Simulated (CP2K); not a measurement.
# GaHClO (SMILES [O][GaH][Cl]) at USCS-MP2/cc-pVDZ-DK (DKH2, ngrids 4)

Aim: the vertical electron affinity of GaHClO at USCS-MP2/cc-pVDZ-DK (DKH2, ngrids 4), from 2 runs. 

Program for the calculation: CP2K 2026.2.

2 further runs of the same task are left out: 1 that didn't finish, 1 set aside as unsound or not needed.

**1. The system as given**

GaHClO: 4 atoms, total charge 0, spin state doublet. SMILES: `[O][GaH][Cl]`. Geometry: relaxed at PBE0-D4/def2-TZVP.

Bond lengths: O1–Ga2 1.796 Å, Ga2–Cl3 2.128 Å, Ga2–H4 1.543 Å. Angles: O1–Ga2–Cl3 112.7°, O1–Ga2–H4 122.7°, Cl3–Ga2–H4 124.6°.

**2. A single-point energy at USCS-MP2/cc-pVDZ-DK (DKH2, ngrids 4)**

Input file molecule.inp:

```
&GLOBAL
   PROJECT molecule
   RUN_TYPE ENERGY
   PRINT_LEVEL MEDIUM
&END

&FORCE_EVAL
   METHOD Quickstep
   &DFT
      BASIS_SET_FILE_NAME ./cc_pvdz_dk.basis
      POTENTIAL_FILE_NAME POTENTIAL
      MULTIPLICITY 2
      LSD T
      &QS
         METHOD GAPW
         EPS_DEFAULT 1.0E-10
      &END
      &MGRID
         CUTOFF 220
         REL_CUTOFF 40
         NGRIDS 4
      &END
      &POISSON
         PERIODIC NONE
         POISSON_SOLVER MULTIPOLE
      &END
      &SCF
         SCF_GUESS ATOMIC
         EPS_SCF 5.0E-07
         MAX_SCF 60
         ADDED_MOS 3
         &DIAGONALIZATION
            ALGORITHM STANDARD
         &END
         &MIXING
            METHOD DIRECT_P_MIXING
            ALPHA 0.4
         &END
      &END
      &XC
         &XC_FUNCTIONAL NONE
         &END
         &HF
            FRACTION 1
            &SCREENING
               EPS_SCHWARZ 1.0E-09
            &END
            &MEMORY
               MAX_MEMORY 1050
            &END
         &END
         &WF_CORRELATION
            &MP2
               METHOD DIRECT_CANONICAL
            &END
            SCALE_S 1.2
            SCALE_T 0.333333
            MEMORY 900
         &END
      &END
      &RELATIVISTIC
         METHOD DKH
         DKH_ORDER 2
         TRANSFORMATION ATOM
         POTENTIAL FULL
      &END
      &PRINT
         &MOMENTS
            PERIODIC F
            REFERENCE COM
            MAX_MOMENT 1
         &END
         &MO ON
            ENERGIES T
            OCCUPATION_NUMBERS T
            NDIGITS 6
            &EACH
               QS_SCF 0
            &END
            ADD_LAST NUMERIC
         &END
         &HIRSHFELD OFF
         &END
      &END
   &END
   &SUBSYS
      &CELL
         ABC 12.8 13 11.2
         PERIODIC NONE
      &END
      &COORD
         O     -1.739800    -0.117700    -0.212200
         Ga     0.030900     0.144300    -0.061200
         Cl     1.050700    -1.557300     0.708800
         H      0.713700     1.470500    -0.455700
      &END
      &TOPOLOGY
         &CENTER_COORDINATES
         &END
      &END
      &KIND O
         BASIS_SET cc-pVDZ-DK
         POTENTIAL ALL
      &END
      &KIND Ga
         BASIS_SET cc-pVDZ-DK
         POTENTIAL ALL
      &END
      &KIND Cl
         BASIS_SET cc-pVDZ-DK
         POTENTIAL ALL
      &END
      &KIND H
         BASIS_SET cc-pVDZ-DK
         POTENTIAL ALL
      &END
   &END
&END
```

The run is started by

```
$ OMP_NUM_THREADS=1 cp2k.psmp molecule.inp > molecule.out
```

What it wrote, shortened:

```text
CP2K| version string:                                       CP2K version 2026.2
[...]
 GLOBAL| Method name                                                        CP2K
[...]
 GLOBAL| Run type                                                         ENERGY
[...]
 DFT| Spin unrestricted (spin-polarized) Kohn-Sham calculation               UKS
 DFT| Multiplicity                                                             2
[...]
 DFT| Charge                                                                   0
[...]
 QS| Method:                                                                GAPW
[...]
 QS| Density cutoff [a.u.]:                                                110.0
[...]
 QS| Relative density cutoff [a.u.]:                                        20.0
[...]
                             - Atoms:                                          4
[...]
                             - Spherical basis functions:                     64
[...]
 Number of electrons:                                                         29
[...]
     1 P_Mix/Diag. 0.40E+00   16.8     0.58229685     -2481.3611304547 -2.48E+03
[...]
    36 DIIS/Diag.  0.47E-06    0.6     0.00000030     -2481.5031625867 -9.09E-12
  *** SCF run converged in    36 steps ***
[...]
  Overlap energy of the core charge distribution:               0.00000046966042
  Self energy of the core charge distribution:               -826.41423465425737
  Core Hamiltonian energy:                                  -1786.96742157696781
  Hartree energy:                                             170.90823968455675
  Exchange-correlation energy:                                  0.00000000000000
  Hartree-Fock Exchange energy:                              -110.97859229621857
[...]
  Ideal and single determinant S**2 :                    0.750000       0.758219
[...]
                     Mulliken Population Analysis
 #  Atom  Element  Kind  Atomic population (alpha,beta) Net charge  Spin moment
       1     O        1         4.742913     3.683825    -0.426738     1.059087
       2     Ga       2        15.036245    15.108863     0.854892    -0.072618
       3     Cl       3         8.665205     8.657209    -0.322414     0.007997
       4     H        4         0.555637     0.550103    -0.105740     0.005534
 # Total charge and spin       29.000000    28.000000     0.000000     1.000000
[...]
  Dipole moment [Debye]
    X=  0.1164230E+01 Y=  0.1957597E+01 Z= -0.5616677E+00  Total=      2.3458665
[...]
 ENERGY| Total FORCE_EVAL ( QS ) energy [hartree]          -2481.865354060819300
[...]
```

Run time: 80 s. Hardware: 1 thread of Intel Xeon 6975P-C (Granite Rapids), shared host; peak memory 0.72 GiB.

**3. The singlet anion**

Input file gas.inp:

```
&GLOBAL
  PROJECT_NAME gas
  RUN_TYPE ENERGY
  PRINT_LEVEL MEDIUM
&END GLOBAL

&FORCE_EVAL
  METHOD QS
  &DFT
    BASIS_SET_FILE_NAME ./cc_pvdz_dk.basis
    POTENTIAL_FILE_NAME POTENTIAL
    CHARGE -1
    &QS
      METHOD GAPW
      EPS_DEFAULT 1.0E-10
    &END QS
    &MGRID
      CUTOFF 220
      REL_CUTOFF 40
      NGRIDS 4
    &END MGRID
    &POISSON
      PERIODIC NONE
      POISSON_SOLVER MULTIPOLE
    &END POISSON
    &SCF
      SCF_GUESS ATOMIC
      EPS_SCF 5.0E-07
      MAX_SCF 150
      ADDED_MOS 5
      &DIAGONALIZATION
        ALGORITHM STANDARD
      &END DIAGONALIZATION
      &MIXING
        METHOD DIRECT_P_MIXING
        ALPHA 0.4
      &END MIXING
    &END SCF
    &XC
      &XC_FUNCTIONAL NONE
      &END XC_FUNCTIONAL
      &HF
        FRACTION 1
        &SCREENING
          EPS_SCHWARZ 1.0E-09
        &END SCREENING
        &MEMORY
          MAX_MEMORY 1050
        &END MEMORY
      &END HF
      &WF_CORRELATION
        &MP2
          METHOD DIRECT_CANONICAL
        &END MP2
        SCALE_S 1.2
        SCALE_T 0.333333
        MEMORY 900
      &END WF_CORRELATION
    &END XC
    &RELATIVISTIC
      METHOD DKH
      DKH_ORDER 2
      TRANSFORMATION ATOM
      POTENTIAL FULL
    &END RELATIVISTIC
    &PRINT
      &MOMENTS
        PERIODIC F
        REFERENCE COM
        MAX_MOMENT 1
      &END MOMENTS
      &MO ON
        ENERGIES T
        OCCUPATION_NUMBERS T
        NDIGITS 6
        &EACH
          QS_SCF 0
        &END EACH
        ADD_LAST NUMERIC
      &END MO
      &HIRSHFELD OFF
      &END HIRSHFELD
    &END PRINT
  &END DFT
  &SUBSYS
    &CELL
      ABC 12.8 13 11.2
      PERIODIC NONE
    &END CELL
    &COORD
      O     -1.739800    -0.117700    -0.212200
      Ga     0.030900     0.144300    -0.061200
      Cl     1.050700    -1.557300     0.708800
      H      0.713700     1.470500    -0.455700
    &END COORD
    &TOPOLOGY
      &CENTER_COORDINATES
      &END CENTER_COORDINATES
    &END TOPOLOGY
    &KIND O
      BASIS_SET cc-pVDZ-DK
      POTENTIAL ALL
    &END KIND
    &KIND Ga
      BASIS_SET cc-pVDZ-DK
      POTENTIAL ALL
    &END KIND
    &KIND Cl
      BASIS_SET cc-pVDZ-DK
      POTENTIAL ALL
    &END KIND
    &KIND H
      BASIS_SET cc-pVDZ-DK
      POTENTIAL ALL
    &END KIND
  &END SUBSYS
&END FORCE_EVAL
```

The run is started by

```
$ OMP_NUM_THREADS=1 cp2k.psmp gas.inp > gas.out
```

What it wrote, shortened:

```text
CP2K| version string:                                       CP2K version 2026.2
[...]
 GLOBAL| Method name                                                        CP2K
[...]
 GLOBAL| Run type                                                         ENERGY
[...]
 DFT| Spin restricted Kohn-Sham (RKS) calculation                            RKS
 DFT| Multiplicity                                                             1
[...]
 DFT| Charge                                                                  -1
[...]
 QS| Method:                                                                GAPW
[...]
 QS| Density cutoff [a.u.]:                                                110.0
[...]
 QS| Relative density cutoff [a.u.]:                                        20.0
[...]
                             - Atoms:                                          4
[...]
                             - Spherical basis functions:                     64
[...]
 Number of electrons:                                                         58
[...]
     1 P_Mix/Diag. 0.40E+00   16.5     1.89713167     -2507.5238973584 -2.51E+03
[...]
    22 DIIS/Diag.  0.16E-06    0.3     0.00000016     -2481.5061803045 -4.55E-13
  *** SCF run converged in    22 steps ***
[...]
  Overlap energy of the core charge distribution:               0.00000046966042
  Self energy of the core charge distribution:               -826.41423465425737
  Core Hamiltonian energy:                                  -1786.85173511231392
  Hartree energy:                                             171.02409526703647
  Exchange-correlation energy:                                  0.00000000000000
  Hartree-Fock Exchange energy:                              -111.16876047471025
[...]
                     Mulliken Population Analysis
 #  Atom  Element  Kind  Atomic population                           Net charge
       1     O        1          8.851209                             -0.851209
       2     Ga       2         30.415671                              0.584329
       3     Cl       3         17.481994                             -0.481994
       4     H        4          1.251126                             -0.251126
 # Total charge                             58.000000                 -1.000000
[...]
  Dipole moment [Debye]
    X=  0.5198579E+01 Y=  0.6658462E+00 Z=  0.4807060E+00  Total=      5.2630460
[...]
 ENERGY| Total FORCE_EVAL ( QS ) energy [hartree]          -2481.944536370016976
[...]
```

Wall time 40 s (1 thread of Intel Xeon 6975P-C (Granite Rapids), shared host); peak memory 0.68 GiB.

**4. Summary of results**

Level: USCS-MP2/cc-pVDZ-DK (DKH2, ngrids 4).

| quantity | value |
| --- | --- |
| doublet GaHClO: total energy | -2481.86535 Eh |
| doublet GaHClO: dipole moment (of the density that the program reports) | 2.35 D |
| doublet GaHClO: HOMO energy (Hartree–Fock orbitals) (highest over α and β) | -12.36 eV |
| doublet GaHClO: LUMO energy (Hartree–Fock orbitals) (lowest over α and β) | 1.48 eV |
| doublet GaHClO: correlation energy | -362.2 mEh |
| doublet GaHClO: ⟨S²⟩ of the reference determinant | 0.758 |
| singlet anion: total energy | -2481.94454 Eh |
| singlet anion: HOMO energy (Hartree–Fock orbitals) | -3.54 eV |
| singlet anion: LUMO energy (Hartree–Fock orbitals) | 7.34 eV |
| singlet anion: HOMO–LUMO gap (to an unbound level, set by the basis) | 10.88 eV |
| singlet anion: correlation energy | -438.4 mEh |
| vertical electron affinity (to the singlet anion) | 2.155 eV |

In words: At fixed nuclei the extra electron is bound by 2.15 eV (208 kJ/mol).
